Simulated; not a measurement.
# C2H5BS: short molecular-dynamics run

How does C2H5BS move over a short run? Wanted for C2H5BS: a short molecular-dynamics run. SMILES: BC(=C)S.

Program: an electronic-structure code, driven from Python. Level of theory: PBE0/6-31G*. These are calculated values, not measurements.

## 1. Starting point

Bond lengths: B1–C2 1.522 Å, C2–C3 1.309 Å, C2–S4 1.737 Å, B1–H5 1.180 Å, B1–H6 1.255 Å, C3–H7 1.110 Å, C3–H8 1.134 Å, S4–H9 1.411 Å. Angles: B1–C2–C3 118.9°, B1–C2–S4 122.1°, C3–C2–S4 119.0°, C2–B1–H5 125.7°, C2–B1–H6 119.3°, H5–B1–H6 115.0°, C2–C3–H7 122.5°, C2–C3–H8 123.1°, H7–C3–H8 114.2°, C2–S4–H9 96.9°.

The script holds or builds the structure itself.

## 2. The code

Contents of c2h5bs.py:

```python
"""A short Born-Oppenheimer trajectory of C2H5BS."""

import dft as az
import numpy as np

GEOMETRY = """
B    -0.40350    0.76780   -1.06030
C    -0.16570   -0.19880    0.09170
C     0.94030   -0.89870    0.11350
S    -1.30810   -0.38920    1.38640
H     0.33460    0.96180   -1.96000
H    -1.46110    1.44300   -1.08700
H     1.18960   -1.59400    0.94240
H     1.76560   -0.77740   -0.65450
H    -0.80330    0.63930    2.21060
"""


def main() -> None:
    c2h5bs = az.Crystal.molecule()
    for line in GEOMETRY.strip().splitlines():
        symbol, *xyz = line.split()
        c2h5bs = c2h5bs.atom(symbol, [float(v) for v in xyz])

    base = (
        c2h5bs.calculation()
        .basis(gaussian="6-31G*")
        .functional("pbe0")
    )
    symbols = [site.symbol for site in c2h5bs.cartesian_sites]
    start = np.array([site.position_ang for site in c2h5bs.cartesian_sites], dtype=float)
    r = base.relax(force_tolerance=0.02).run().report
    end = np.array(r["positions_ang"])
    minimum = az.Crystal.molecule()
    for symbol, place in zip(symbols, end):
        minimum = minimum.atom(symbol, place.tolist())

    # dynamics from the relaxed geometry
    base = minimum.calculation()
    base = base.basis(gaussian="6-31G*")
    base = base.functional("pbe0")
    base = base.md("nve", timestep=0.5, steps=20, temperature=300, initial_velocities="maxwell_boltzmann", seed=57)
    frames = []
    out = base.session().plan().execute(on_event=lambda e: frames.append(e["data"]) if e["event"] == "md_step" else None)
    print("t (fs)   E_pot (eV)      E_kin (eV)   T (K)   d(0-1) (A)")
    for f in frames[::1]:
        xyz = np.array(f["positions_ang"])
        print(f"{f['time_fs']:6.2f} {f['lagrangian_ev']:14.5f} {f['e_kin_ev']:10.5f} {f['temperature_k']:8.1f} {np.linalg.norm(xyz[0] - xyz[1]):9.4f}")
    kept = np.array([f["conserved_ev"] for f in frames])
    print(f"conserved energy moves by at most {1000 * np.ptp(kept):.3f} meV")


if __name__ == "__main__":
    main()
```

## 3. The calls as engine input

The engine receives this input (first run):

```yaml
crystal:
  periodic: [false, false, false]
  atoms:
    - { symbol: B, position_ang: [-0.4035, 0.7678, -1.0603] }
    - { symbol: C, position_ang: [-0.1657, -0.1988, 0.0917] }
    - { symbol: C, position_ang: [0.9403, -0.8987, 0.1135] }
    - { symbol: S, position_ang: [-1.3081, -0.3892, 1.3864] }
    - { symbol: H, position_ang: [0.3346, 0.9618, -1.96] }
    - { symbol: H, position_ang: [-1.4611, 1.443, -1.087] }
    - { symbol: H, position_ang: [1.1896, -1.594, 0.9424] }
    - { symbol: H, position_ang: [1.7656, -0.7774, -0.6545] }
    - { symbol: H, position_ang: [-0.8033, 0.6393, 2.2106] }
basis:
  gaussian:
    orbitals: "6-31G*"
hamiltonian:
  xc: pbe0
relax:
  f_tol: 0.02
```

## 4. The run

Launch:

```console
$ python c2h5bs.py
```

The log of the run:

```text
t (fs)   E_pot (eV)      E_kin (eV)   T (K)   d(0-1) (A)
  0.00   -13657.82972    0.27145    300.0    1.5416
  0.50   -13657.82674    0.26850    296.7    1.5471
  1.00   -13657.81831    0.26015    287.5    1.5526
  1.50   -13657.80579    0.24775    273.8    1.5580
  2.00   -13657.79104    0.23311    257.6    1.5631
  2.50   -13657.77584    0.21798    240.9    1.5679
  3.00   -13657.76136    0.20352    224.9    1.5724
  3.50   -13657.74797    0.19012    210.1    1.5765
  4.00   -13657.73536    0.17746    196.1    1.5801
  4.50   -13657.72285    0.16491    182.3    1.5832
  5.00   -13657.70983    0.15187    167.8    1.5857
  5.50   -13657.69608    0.13815    152.7    1.5877
  6.00   -13657.68190    0.12402    137.1    1.5890
  6.50   -13657.66805    0.11023    121.8    1.5897
  7.00   -13657.65556    0.09781    108.1    1.5898
  7.50   -13657.64558    0.08789     97.1    1.5892
  8.00   -13657.63906    0.08141     90.0    1.5880
  8.50   -13657.63659    0.07894     87.2    1.5861
  9.00   -13657.63819    0.08050     89.0    1.5836
  9.50   -13657.64327    0.08551     94.5    1.5805
 10.00   -13657.65075    0.09291    102.7    1.5768
conserved energy moves by at most 0.625 meV
```

Wall time 86 s (1 thread of AMD EPYC 7B13 (Zen 3), shared host); peak memory 0.23 GiB.

## 5. Inputs of later runs

The engine's inputs for the other runs:

Run 2, against run 1:

```diff
@@ -4,9 +4,9 @@
-    - { symbol: B, position_ang: [-0.4035, 0.7678, -1.0603] }
-    - { symbol: C, position_ang: [-0.1657, -0.1988, 0.0917] }
-    - { symbol: C, position_ang: [0.9403, -0.8987, 0.1135] }
-    - { symbol: S, position_ang: [-1.3081, -0.3892, 1.3864] }
-    - { symbol: H, position_ang: [0.3346, 0.9618, -1.96] }
-    - { symbol: H, position_ang: [-1.4611, 1.443, -1.087] }
-    - { symbol: H, position_ang: [1.1896, -1.594, 0.9424] }
-    - { symbol: H, position_ang: [1.7656, -0.7774, -0.6545] }
-    - { symbol: H, position_ang: [-0.8033, 0.6393, 2.2106] }
+    - { symbol: B, position_ang: [-0.3684778765985391, 0.837976550755398, -0.8602248397384541] }
+    - { symbol: C, position_ang: [0.01860164039608892, -0.15857011600851773, 0.2504022300124794] }
+    - { symbol: C, position_ang: [1.0577206798786098, -0.9933356775798001, 0.03648453016009164] }
+    - { symbol: S, position_ang: [-0.8625678573555402, -0.23724593723033943, 1.7913277701762702] }
+    - { symbol: H, position_ang: [0.2708454601889592, 0.8378506633876791, -1.873414394610615] }
+    - { symbol: H, position_ang: [-1.2839839386583203, 1.6025735512307464, -0.7333347951630508] }
+    - { symbol: H, position_ang: [1.400734446466329, -1.729579122128471, 0.7620259501679016] }
+    - { symbol: H, position_ang: [1.5967228198308316, -0.9463049115584, -0.9048995265440767] }
+    - { symbol: H, position_ang: [-1.741195374148418, 0.7404349991317051, 1.5144330755394535] }
@@ -18,2 +18,7 @@
-relax:
-  f_tol: 0.02
+md:
+  timestep: 0.5
+  n_steps: 20
+  ensemble: nve
+  temperature: 300.0
+  initial_velocities: maxwell_boltzmann
+  seed: 57
```

## 6. The engine's runs

The 2 runs, in the order started:

```tsv
run	kind of run	energy from run 1 (eV)	SCF cycles in all	CPU time (s)
1	relaxation	0.0000	120	37
2	dynamics	0.1790	153	48
```

## 7. How the relaxation of run 1 went

Relaxation path:

| step | E - E(step 1) (eV) | largest force component (eV/Å) |
| --- | --- | --- |
| 1 | 0.0000 | 3.4964 |
| 2 | -0.2062 | 1.3024 |
| 3 | -0.2700 | 0.7861 |
| 4 | -0.3205 | 0.4127 |
| 5 | -0.3405 | 0.8312 |
| 6 | -0.3883 | 0.3310 |
| 7 | -0.4252 | 0.2718 |
| 8 | -0.4496 | 0.0975 |
| 9 | -0.4609 | 0.0573 |
| 10 | -0.4019 | 0.9612 |
| 11 | -0.4625 | 0.0165 |
| 12 | -0.4625 | 0.0789 |
| 13 | -0.4626 | 0.0368 |
| 14 | -0.4627 | 0.0025 |

Step 1 is the start. Steps 10, 12 were tried and not accepted.

Before: Bond lengths: B1–C2 1.522 Å, C2–C3 1.309 Å, C2–S4 1.737 Å, B1–H5 1.180 Å, B1–H6 1.255 Å, C3–H7 1.110 Å, C3–H8 1.134 Å, S4–H9 1.411 Å. Angles: B1–C2–C3 118.9°, B1–C2–S4 122.1°, C3–C2–S4 119.0°, C2–B1–H5 125.7°, C2–B1–H6 119.3°, H5–B1–H6 115.0°, C2–C3–H7 122.5°, C2–C3–H8 123.1°, H7–C3–H8 114.2°, C2–S4–H9 96.9°.

After: Bond lengths: B1–C2 1.542 Å, C2–C3 1.350 Å, C2–S4 1.777 Å, B1–H5 1.198 Å, B1–H6 1.200 Å, C3–H7 1.089 Å, C3–H8 1.086 Å, S4–H9 1.343 Å. Angles: B1–C2–C3 118.6°, B1–C2–S4 121.9°, C3–C2–S4 119.5°, C2–B1–H5 118.4°, C2–B1–H6 121.8°, H5–B1–H6 119.8°, C2–C3–H7 123.7°, C2–C3–H8 119.5°, H7–C3–H8 116.8°, C2–S4–H9 96.5°.

## 8. What the atoms did

Step by step:

```tsv
time (fs)	T (K)	change of potential energy (meV/atom)	change of conserved energy (meV/atom)	mean square move (Å²)
0.0	300	0.0	0.00	0.0000
0.5	297	0.3	0.00	0.0001
1.0	288	1.3	0.01	0.0003
1.5	274	2.7	0.03	0.0006
2.0	258	4.3	0.04	0.0010
2.5	241	6.0	0.05	0.0014
3.0	225	7.6	0.05	0.0020
3.5	210	9.1	0.05	0.0026
4.0	196	10.5	0.04	0.0032
4.5	182	11.9	0.04	0.0039
5.0	168	13.3	0.04	0.0046
5.5	153	14.8	0.04	0.0053
6.0	137	16.4	0.04	0.0060
6.5	122	18.0	0.05	0.0067
7.0	108	19.4	0.06	0.0075
7.5	97	20.5	0.07	0.0081
8.0	90	21.2	0.07	0.0088
8.5	87	21.5	0.07	0.0094
9.0	89	21.3	0.07	0.0100
9.5	95	20.7	0.06	0.0105
10.0	103	19.9	0.05	0.0110
```

Positions (Å) and forces (eV/Å) at 10.0 fs:

```xyz
9

B    -0.381    0.826   -0.844    0.358   -0.551    0.570
C     0.046   -0.131    0.335    0.353    0.095   -2.306
C     1.029   -1.005    0.017    0.601    0.272    0.057
S    -0.858   -0.234    1.770   -0.455   -0.314    1.645
H     0.362    0.791   -1.778   -0.139    0.226   -0.217
H    -1.376    1.511   -0.826    0.192   -0.117    0.047
H     1.458   -1.759    0.682   -0.345   -0.020   -0.047
H     1.520   -0.892   -0.947    0.039   -0.058    0.101
H    -1.716    0.690    1.378   -0.605    0.467    0.152
```

## 9. Summary of results

| quantity | value |
| --- | --- |
| runs compared | 2 |
| moves of the relaxation of run 1 | 11 |
| energy gained in run 1 | 0.463 eV |
| last largest force component of run 1 | 0.0025 eV/Å |
| length of the run | 20 steps, 10 fs |
| mean temperature, second half | 113 K |
| farthest move | 0.16 Å |
| largest change of the conserved energy | 0.07 meV/atom |

What this shows: Run 1: After 11 moves the largest shift is 1.172 Å, of atom 9 (H). So large a move can change the bonding: the results belong to the relaxed structure. The temperature swings between 87 and 300 K, with a mean of 113 K in the second half; from a start near a minimum about half of the kinetic energy passes into potential energy. The conserved energy stays within 0.07 meV/atom, so the time step holds. A run of 10 fs is far too short for averages. Reading the output:
- The trajectory is only some femtoseconds long, and gives no averages; where the script doesn't relax first, it starts from a rough generated geometry.
- The temperature counts the internal degrees of freedom alone.
